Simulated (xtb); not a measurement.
**GFN2-xTB run of C3H5FSn (SMILES C#[C][SnH]([CH3])[F])**

What is the solvation energy at fixed shape (GBSA, ether) of C3H5FSn at GFN2-xTB? 

Program for the calculation: xtb 6.7.1 later snapshot.

### Step 1. Starting point

The species is C3H5FSn (10 atoms), meant as a singlet with charge 0. SMILES: `C#[C][SnH]([CH3])[F]`. The coordinates come from a PBE0-D4/def2-TZVP relaxation.

Bond lengths: C1–C2 1.206 Å, C2–Sn3 2.077 Å, Sn3–C4 2.117 Å, Sn3–F5 1.926 Å, C1–H6 1.066 Å, Sn3–H7 1.700 Å, C4–H8 1.090 Å, C4–H9 1.089 Å, C4–H10 1.089 Å. Some angles: C1–C2–Sn3 178.0°, C2–Sn3–C4 111.6°, C2–Sn3–F5 104.6°, C4–Sn3–F5 105.2°, C2–C1–H6 179.4°, C2–Sn3–H7 110.9°, C4–Sn3–H7 118.3°, F5–Sn3–H7 104.9°, Sn3–C4–H8 110.0°, Sn3–C4–H9 109.7°.

### Step 2. A single-point energy at GFN2-xTB

Contents of .CHRG:

```
0
```

Contents of .UHF:

```
0
```

Contents of struc.tmol:

```
$coord
      0.603200578981      4.715811544004     -2.541114719784  c
      0.212594189020      2.529776363037     -2.025597432986  c
     -0.524398999584     -1.194117938151     -1.027822039184  sn
     -0.069163976161     -1.785602215159      2.902997272650  c
      2.140681753976     -3.111812009421     -2.596294722623  f
      0.961492652210      6.642009382835     -3.012979333103  h
     -3.223305850774     -2.240837238581     -2.421495056095  h
     -1.478710692520     -0.705623734935      3.947448901731  h
     -0.279490493832     -3.787956016812      3.331965102940  h
      1.814137079641     -1.158024169171      3.448561204830  h
$end
```

The run is started by

```
xtb --scc --gfn2 -- struc.tmol > struc.out
```

The log of the run, cut to the lines that bear on the results:

```text
* xtb version 6.7.1
[...]
          :  # basis functions                  31          :
[...]
          :  # electrons                        28          :
[...]
          :  Hamiltonian                  GFN2-xTB          :
[...]
          :  net charge                          0          :
          :  unpaired electrons                  0          :
[...]
   *** convergence criteria satisfied after 15 iterations ***
[...]
         ::                     SUMMARY                     ::
         :::::::::::::::::::::::::::::::::::::::::::::::::::::
         :: total energy             -15.707937181810 Eh    ::
         :: gradient norm              0.021825574941 Eh/a0 ::
         :: HOMO-LUMO gap              5.546763840741 eV    ::
         ::.................................................::
         :: SCC energy               -15.904514293218 Eh    ::
         :: -> isotropic ES            0.020928680896 Eh    ::
         :: -> anisotropic ES          0.000895805175 Eh    ::
         :: -> anisotropic XC          0.009855566099 Eh    ::
         :: -> dispersion             -0.005380502280 Eh    ::
         :: repulsion energy           0.196577111408 Eh    ::
         :: add. restraining           0.000000000000 Eh    ::
         :: total charge              -0.000000000000 e     ::
         :::::::::::::::::::::::::::::::::::::::::::::::::::::
[...]
        14        2.0000           -0.4292230             -11.6798 (HOMO)
        15                         -0.2253832              -6.1330 (LUMO)
[...]
     #   Z          covCN         q      C6AA      α(0)
     1   6          1.915    -0.066    32.885     9.261
     2   6          1.870    -0.060    32.767     9.246
     3  50          3.423     0.293   325.783    33.250
     4   6          3.659    -0.131    23.327     6.931
     5   9          0.709    -0.320    12.568     4.186
     6   1          0.927     0.096     1.818     2.109
     7   1          0.927     0.008     2.927     2.675
     8   1          0.926     0.050     2.322     2.383
     9   1          0.926     0.062     2.174     2.306
    10   1          0.927     0.068     2.108     2.270
[...]
     #   Z sym  total        # sym  WBO       # sym  WBO       # sym  WBO
 ---------------------------------------------------------------------------
     1   6      3.969 --     2      2.906     6      0.954
     2   6      3.949 --     1      2.906     3      0.743     4      0.127
                             7      0.102
     3  50      3.128 --     5      0.900     2      0.743     4      0.689
                             7      0.655
     4   6      3.987 --     8      0.980     9      0.974    10      0.968
                             3      0.689     7      0.150     2      0.127
     5   9      1.131 --     3      0.900
     6   1      0.985 --     1      0.954
     7   1      1.000 --     3      0.655     4      0.150     2      0.102
     8   1      0.997 --     4      0.980
     9   1      0.995 --     4      0.974
    10   1      0.995 --     4      0.968
[...]
molecular dipole:
                 x           y           z       tot (Debye)
 q only:       -0.783       0.692       0.769
   full:       -0.859       0.716       1.151       4.080
molecular quadrupole (traceless):
[...]
          | TOTAL ENERGY              -15.707937181810 Eh   |
          | GRADIENT NORM               0.021825574941 Eh/α |
          | HOMO-LUMO GAP               5.546763840741 eV   |
           -------------------------------------------------
[...]
```

Standard error:

```text
normal termination of xtb
```

Wall time 0.026 s (1 thread of Arm Neoverse V2, shared host).

### Step 3. A single-point energy at GFN2-xTB (GBSA ether)

Contents of input.inp:

```
$chrg 0
$spin 0
$end
```

Contents of mol.coord:

```
$coord
      0.603200578981      4.715811544004     -2.541114719784  c
      0.212594189020      2.529776363037     -2.025597432986  c
     -0.524398999584     -1.194117938151     -1.027822039184  sn
     -0.069163976161     -1.785602215159      2.902997272650  c
      2.140681753976     -3.111812009421     -2.596294722623  f
      0.961492652210      6.642009382835     -3.012979333103  h
     -3.223305850774     -2.240837238581     -2.421495056095  h
     -1.478710692520     -0.705623734935      3.947448901731  h
     -0.279490493832     -3.787956016812      3.331965102940  h
      1.814137079641     -1.158024169171      3.448561204830  h
$end
```

The run is started by

```
xtb mol.coord --sp --input input.inp --gbsa ether > mol.out
```

The log of the run, cut to the lines that bear on the results:

```text
* xtb version 6.7.1
[...]
      * Solvation model:               GBSA
        Solvent                        ether
[...]
        Solvent mass                       7.4120E+01 g/mol
[...]
          :  # basis functions                  31          :
[...]
          :  # electrons                        28          :
[...]
          :  Hamiltonian                  GFN2-xTB          :
[...]
          :  net charge                          0          :
          :  unpaired electrons                  0          :
[...]
   *** convergence criteria satisfied after 14 iterations ***
[...]
         ::                     SUMMARY                     ::
         :::::::::::::::::::::::::::::::::::::::::::::::::::::
         :: total energy             -15.721077043607 Eh    ::
         :: w/o Gsasa/hb/shift       -15.713018202659 Eh    ::
         :: gradient norm              0.028028123434 Eh/a0 ::
         :: HOMO-LUMO gap              5.559734169310 eV    ::
         ::.................................................::
         :: SCC energy               -15.917654155015 Eh    ::
         :: -> isotropic ES            0.029721146742 Eh    ::
         :: -> anisotropic ES         -0.000667961437 Eh    ::
         :: -> anisotropic XC          0.010056581396 Eh    ::
         :: -> dispersion             -0.005320022314 Eh    ::
         :: -> Gsolv                  -0.014764502126 Eh    ::
         ::    -> Gelec               -0.006705661178 Eh    ::
         ::    -> Gsasa               -0.010717829781 Eh    ::
         ::    -> Ghb                 -0.001075692930 Eh    ::
         ::    -> Gshift               0.003734681763 Eh    ::
[...]
        14        2.0000           -0.4270248             -11.6199 (HOMO)
        15                         -0.2227084              -6.0602 (LUMO)
[...]
molecular dipole:
                 x           y           z       tot (Debye)
 q only:       -0.905       0.895       1.057
   full:       -0.930       0.847       1.298       4.595
molecular quadrupole (traceless):
[...]
          | TOTAL ENERGY              -15.721077043607 Eh   |
          | GRADIENT NORM               0.028028123434 Eh/α |
          | HOMO-LUMO GAP               5.559734169310 eV   |
           -------------------------------------------------
[...]
```

Standard error:

```text
normal termination of xtb
```

Wall time 0.026 s (1 thread of Arm Neoverse V2, shared host).

### Step 4. Summary of results

Level: GFN2-xTB.

| quantity | value |
| --- | --- |
| gas phase: total energy | -15.70794 Eh |
| gas phase: dipole moment | 4.08 D |
| gas phase: HOMO energy | -11.68 eV |
| gas phase: LUMO energy | -6.13 eV |
| gas phase: HOMO–LUMO gap | 5.55 eV |
| gas phase: dispersion energy | -14.13 kJ/mol |
| gas phase: mean polarisability (D4 model) | 74.6 bohr³ |
| GBSA, ether: total energy | -15.72108 Eh |
| GBSA, ether: dipole moment | 4.59 D |
| GBSA, ether: HOMO energy | -11.62 eV |
| GBSA, ether: LUMO energy | -6.06 eV |
| GBSA, ether: HOMO–LUMO gap | 5.56 eV |
| GBSA, ether: dispersion energy | -13.97 kJ/mol |
| GBSA, ether: solvent term in the energy | -38.8 kJ/mol |
| GBSA, ether: mean polarisability (D4 model) | 74.3 bohr³ |
| energy change from gas to solvent at fixed shape | -0.358 eV |

The solvent model (GBSA, ether) lowers the energy by 0.36 eV (−34.5 kJ/mol) at the same shape.
